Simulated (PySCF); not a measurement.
# GeBr⁺: the SCF solver's settings, part 2 of 2

PySCF 2.14.0; each run moves one setting of the base script, with the edits that it forces.

### 8 Convergence threshold 1e-16 hartree

Variant 6 changes convergence threshold: default → 1e-16 hartree.

Input file input.py:

```python
from pyscf import gto, scf, mp

mol = gto.M(
    atom='Ge 0 0 0; Br 0 0 2.256',
    basis='ano-rcc-vdzp',
    charge=1,
    spin=0,
    verbose=4,
)
mf = scf.RHF(mol)
mf = mf.sfx2c1e()
mf.conv_tol = 1e-16
mf.kernel()
mp.MP2(mf, frozen=18).kernel()
mf.dip_moment()
print('orbital energies (hartree):', mf.mo_energy[..., max(0, mol.nelec[1]-3):mol.nelec[0]+3].round(4))
```

Command:

```
python input.py
```

Output:

```text
[... 29 set-up lines left out, the same as in an earlier log ...]
SCF conv_tol = 1e-16
[... 8 set-up lines left out, the same as in an earlier log ...]
Set gradient conv threshold to 1e-08
[... 1 set-up line left out, the same as in an earlier log ...]
init E= -4701.56637266677
  HOMO = -0.337145037688531  LUMO = -0.0383667896416888  gap/eV = 8.13017
cycle= 1 E= -4701.24684468518  delta_E= 0.32  |g|= 0.387  |ddm|= 1.71
  HOMO = -0.623892259428996  LUMO = -0.302295634445842  gap/eV = 8.75109
cycle= 2 E= -4701.29347518845  delta_E= -0.0466  |g|= 0.289  |ddm|= 0.881
  HOMO = -0.657432125668889  LUMO = -0.255325435068096  gap/eV = 10.94188
cycle= 3 E= -4701.31054980326  delta_E= -0.0171  |g|= 0.0309  |ddm|= 0.242
  HOMO = -0.653490816382165  LUMO = -0.240750824185356  gap/eV = 11.23123
cycle= 4 E= -4701.31089657219  delta_E= -0.000347  |g|= 0.0102  |ddm|= 0.0515
  HOMO = -0.653102400992354  LUMO = -0.239526725125092  gap/eV = 11.25397
cycle= 5 E= -4701.31096687589  delta_E= -7.03e-05  |g|= 0.00364  |ddm|= 0.025
  HOMO = -0.653835265419982  LUMO = -0.23970474563097  gap/eV = 11.26907
cycle= 6 E= -4701.31097950589  delta_E= -1.26e-05  |g|= 0.00177  |ddm|= 0.0105
  HOMO = -0.65361066056925  LUMO = -0.239847890334559  gap/eV = 11.25906
cycle= 7 E= -4701.31098370173  delta_E= -4.2e-06  |g|= 0.000477  |ddm|= 0.00823
  HOMO = -0.653743263372325  LUMO = -0.239818946175293  gap/eV = 11.26345
cycle= 8 E= -4701.31098408113  delta_E= -3.79e-07  |g|= 7.04e-05  |ddm|= 0.00278
  HOMO = -0.653718934133572  LUMO = -0.239815958310291  gap/eV = 11.26287
cycle= 9 E= -4701.31098408559  delta_E= -4.46e-09  |g|= 6.29e-06  |ddm|= 0.000276
  HOMO = -0.65372025300178  LUMO = -0.239815032971121  gap/eV = 11.26293
cycle= 10 E= -4701.31098408562  delta_E= -2.27e-11  |g|= 9.38e-07  |ddm|= 2.27e-05
  HOMO = -0.653720452082232  LUMO = -0.239814907552042  gap/eV = 11.26294
cycle= 11 E= -4701.31098408562  delta_E= -9.09e-13  |g|= 1.5e-07  |ddm|= 3.1e-06
  HOMO = -0.653720406814071  LUMO = -0.239814948802331  gap/eV = 11.26294
cycle= 12 E= -4701.31098408562  delta_E= 9.09e-13  |g|= 4.86e-08  |ddm|= 2.27e-07
  HOMO = -0.653720407905155  LUMO = -0.23981494147062  gap/eV = 11.26294
cycle= 13 E= -4701.31098408562  delta_E= -1.82e-12  |g|= 8.49e-09  |ddm|= 9.85e-08
  HOMO = -0.653720408453696  LUMO = -0.239814942439863  gap/eV = 11.26294
cycle= 14 E= -4701.31098408562  delta_E= 1.82e-12  |g|= 5.4e-09  |ddm|= 1e-08
  HOMO = -0.653720409219915  LUMO = -0.239814942273923  gap/eV = 11.26294
cycle= 15 E= -4701.31098408562  delta_E= -2.73e-12  |g|= 3.97e-09  |ddm|= 5.42e-09
  HOMO = -0.653720409246977  LUMO = -0.23981494243083  gap/eV = 11.26294
cycle= 16 E= -4701.31098408562  delta_E= 9.09e-13  |g|= 3.06e-09  |ddm|= 1.45e-09
  HOMO = -0.65372040931809  LUMO = -0.239814942506118  gap/eV = 11.26294
cycle= 17 E= -4701.31098408562  delta_E= 9.09e-13  |g|= 2.66e-09  |ddm|= 1.87e-09
  HOMO = -0.653720409421245  LUMO = -0.239814942490211  gap/eV = 11.26294
cycle= 18 E= -4701.31098408561  delta_E= 2.73e-12  |g|= 2.73e-09  |ddm|= 1.87e-09
  HOMO = -0.65372040968916  LUMO = -0.239814942400624  gap/eV = 11.26294
cycle= 19 E= -4701.31098408562  delta_E= -4.55e-12  |g|= 3.5e-09  |ddm|= 5.91e-09
  HOMO = -0.653720409654621  LUMO = -0.239814942505046  gap/eV = 11.26294
cycle= 20 E= -4701.31098408562  delta_E= 9.09e-13  |g|= 2.85e-09  |ddm|= 1.16e-09
  HOMO = -0.653720409110335  LUMO = -0.239814943009069  gap/eV = 11.26294
cycle= 21 E= -4701.31098408562  delta_E= -1.82e-12  |g|= 2.03e-09  |ddm|= 5.14e-09
  HOMO = -0.653720409107955  LUMO = -0.239814942960792  gap/eV = 11.26294
cycle= 22 E= -4701.31098408562  delta_E= 3.64e-12  |g|= 1.45e-09  |ddm|= 9.09e-10
  HOMO = -0.653720409093386  LUMO = -0.239814942941958  gap/eV = 11.26294
cycle= 23 E= -4701.31098408561  delta_E= 9.09e-13  |g|= 1.08e-09  |ddm|= 3.78e-10
  HOMO = -0.653720409109876  LUMO = -0.239814942928686  gap/eV = 11.26294
cycle= 24 E= -4701.31098408562  delta_E= -1.82e-12  |g|= 8.02e-10  |ddm|= 2.95e-10
  HOMO = -0.653720409122077  LUMO = -0.239814942920891  gap/eV = 11.26294
cycle= 25 E= -4701.31098408562  delta_E= -1.82e-12  |g|= 6.18e-10  |ddm|= 2.5e-10
  HOMO = -0.65372040913841  LUMO = -0.239814942912837  gap/eV = 11.26294
cycle= 26 E= -4701.31098408562  delta_E= 1.82e-12  |g|= 4.76e-10  |ddm|= 1.84e-10
  HOMO = -0.653720409162413  LUMO = -0.239814942903173  gap/eV = 11.26294
cycle= 27 E= -4701.31098408562  delta_E= -9.09e-13  |g|= 3.88e-10  |ddm|= 1.76e-10
  HOMO = -0.653720409193152  LUMO = -0.239814942893192  gap/eV = 11.26294
cycle= 28 E= -4701.31098408562  delta_E= 9.09e-13  |g|= 3.84e-10  |ddm|= 3.91e-10
  HOMO = -0.653720409218107  LUMO = -0.239814942887024  gap/eV = 11.26294
cycle= 29 E= -4701.31098408562  delta_E= -9.09e-13  |g|= 4.68e-10  |ddm|= 3.39e-10
  HOMO = -0.653720409204609  LUMO = -0.239814942903474  gap/eV = 11.26294
cycle= 30 E= -4701.31098408562  delta_E= -9.09e-13  |g|= 2.79e-10  |ddm|= 1.19e-10
  HOMO = -0.65372040919331  LUMO = -0.239814942914997  gap/eV = 11.26294
cycle= 31 E= -4701.31098408562  delta_E= -9.09e-13  |g|= 1.69e-10  |ddm|= 8.65e-11
  HOMO = -0.653720409182774  LUMO = -0.239814942923873  gap/eV = 11.26294
cycle= 32 E= -4701.31098408561  delta_E= 5.46e-12  |g|= 1.21e-10  |ddm|= 7.92e-11
  HOMO = -0.65372040917509  LUMO = -0.239814942930163  gap/eV = 11.26294
cycle= 33 E= -4701.31098408562  delta_E= -3.64e-12  |g|= 1.12e-10  |ddm|= 6.52e-11
  HOMO = -0.653720409169555  LUMO = -0.239814942934558  gap/eV = 11.26294
cycle= 34 E= -4701.31098408562  delta_E= -1.82e-12  |g|= 1.14e-10  |ddm|= 5.45e-11
  HOMO = -0.653720409165979  LUMO = -0.239814942937369  gap/eV = 11.26294
cycle= 35 E= -4701.31098408562  delta_E= 1.82e-12  |g|= 1.1e-10  |ddm|= 5.02e-11
  HOMO = -0.653720409164508  LUMO = -0.239814942938687  gap/eV = 11.26294
cycle= 36 E= -4701.31098408562  delta_E= 9.09e-13  |g|= 9.4e-11  |ddm|= 5.26e-11
  HOMO = -0.653720409166005  LUMO = -0.239814942938181  gap/eV = 11.26294
cycle= 37 E= -4701.31098408562  delta_E= 9.09e-13  |g|= 6.4e-11  |ddm|= 4.08e-11
  HOMO = -0.653720409169733  LUMO = -0.239814942936349  gap/eV = 11.26294
cycle= 38 E= -4701.31098408562  delta_E= -3.64e-12  |g|= 3.86e-11  |ddm|= 3.3e-11
  HOMO = -0.653720409171879  LUMO = -0.239814942935668  gap/eV = 11.26294
cycle= 39 E= -4701.31098408562  delta_E=    0  |g|= 3.78e-11  |ddm|= 2.7e-11
  HOMO = -0.653720409170287  LUMO = -0.239814942938936  gap/eV = 11.26294
Extra cycle  E= -4701.31098408562  delta_E= 3.64e-12  |g|= 1.99e-11  |ddm|= 7.66e-11
converged SCF energy = -4701.31098408562

******** <class 'pyscf.mp.mp2.RMP2'> ********
nocc = 15, nmo = 36
frozen orbitals 18
E(RMP2) = -4701.66079219058  E_corr = -0.34980810496476
E(SCS-RMP2) = -4701.63259942377  E_corr = -0.32161533815421
E_corr(same-spin) = -0.113255062850195
E_corr(oppo-spin) = -0.236553042114565
Dipole moment(X, Y, Z, Debye): -0.00000, -0.00000,  1.12771
orbital energies (hartree): [-0.6563 -0.6537 -0.6537 -0.2398 -0.2398 -0.1103]
```

Run time: 6.6 s. Hardware: 1 thread, shared host.

Outcome: E(SCF) = -4701.310984 Eh (no change), 39 cycles, E(MP2) − E(SCF) = -0.34981 Eh.

### 9 All runs together

This closing draws on all 2 parts.

| run | E(SCF) (hartree) | from base (eV) | cycles | gap (eV) | after the SCF |
| --- | --- | --- | --- | --- | --- |
| base | -4701.310984 | 0 | 10 | 11.26 | MP2 correlation -9.519 eV, core frozen |
| second-order solver on | -4701.310984 | 0.0000 | 4 macro | 11.26 | MP2 correlation -9.519 eV, core frozen |
| point-group symmetry on | -4701.310984 | 0.0000 | 10 | 11.26 | MP2 correlation -9.519 eV, core frozen |
| level shift 0.1 hartree | -4701.310984 | 0.0000 | 11 | 11.26 | MP2 correlation -9.519 eV, core frozen |
| initial guess 1e | -4701.310984 | 0.0000 | 17 | 11.26 | MP2 correlation -9.519 eV, core frozen |
| DIIS space off | -4701.310984 | 0.0000 | 31 | 11.26 | MP2 correlation -9.519 eV, core frozen |
| convergence threshold 1e-16 hartree | -4701.310984 | 0.0000 | 39 | 11.26 | MP2 correlation -9.519 eV, core frozen |

Wall time on 1 thread, shared host, start-up included: base 6.2 s; second-order solver on 6.3 s; point-group symmetry on 6.3 s; level shift 0.1 hartree 6.2 s; initial guess 1e 6.4 s; DIIS space off 6.5 s; convergence threshold 1e-16 hartree 6.6 s.

Distance from each run's final energy (log10 hartree) by cycle:

| run | cycle 1 | cycle 2 | cycle 3 | cycle 5 | cycle 8 | cycle 12 |
| --- | --- | --- | --- | --- | --- | --- |
| base | -1.2 | -1.8 | -3.4 | -4.8 | -8.3 | done |
| second-order solver on | -2.8 | -8.8 | < -11 | done | done | done |
| point-group symmetry on | -1.2 | -1.8 | -3.4 | -4.8 | -8.3 | done |
| level shift 0.1 hartree | -1.2 | -2.1 | -3.2 | -4.4 | -7.0 | done |
| initial guess 1e | 1.9 | 2.2 | 2.0 | 0.4 | 0.1 | -4.9 |
| DIIS space off | -1.2 | -1.8 | -2.1 | -2.8 | -3.7 | -4.8 |
| convergence threshold 1e-16 hartree | -1.2 | -1.8 | -3.4 | -4.8 | -8.3 | < -11 |

What this shows: With second-order solver on or point-group symmetry on or level shift 0.1 hartree or initial guess 1e or DIIS space off or convergence threshold 1e-16 hartree the SCF ends at the base energy. The base needs 10 cycles and the run with DIIS space off needs 31.
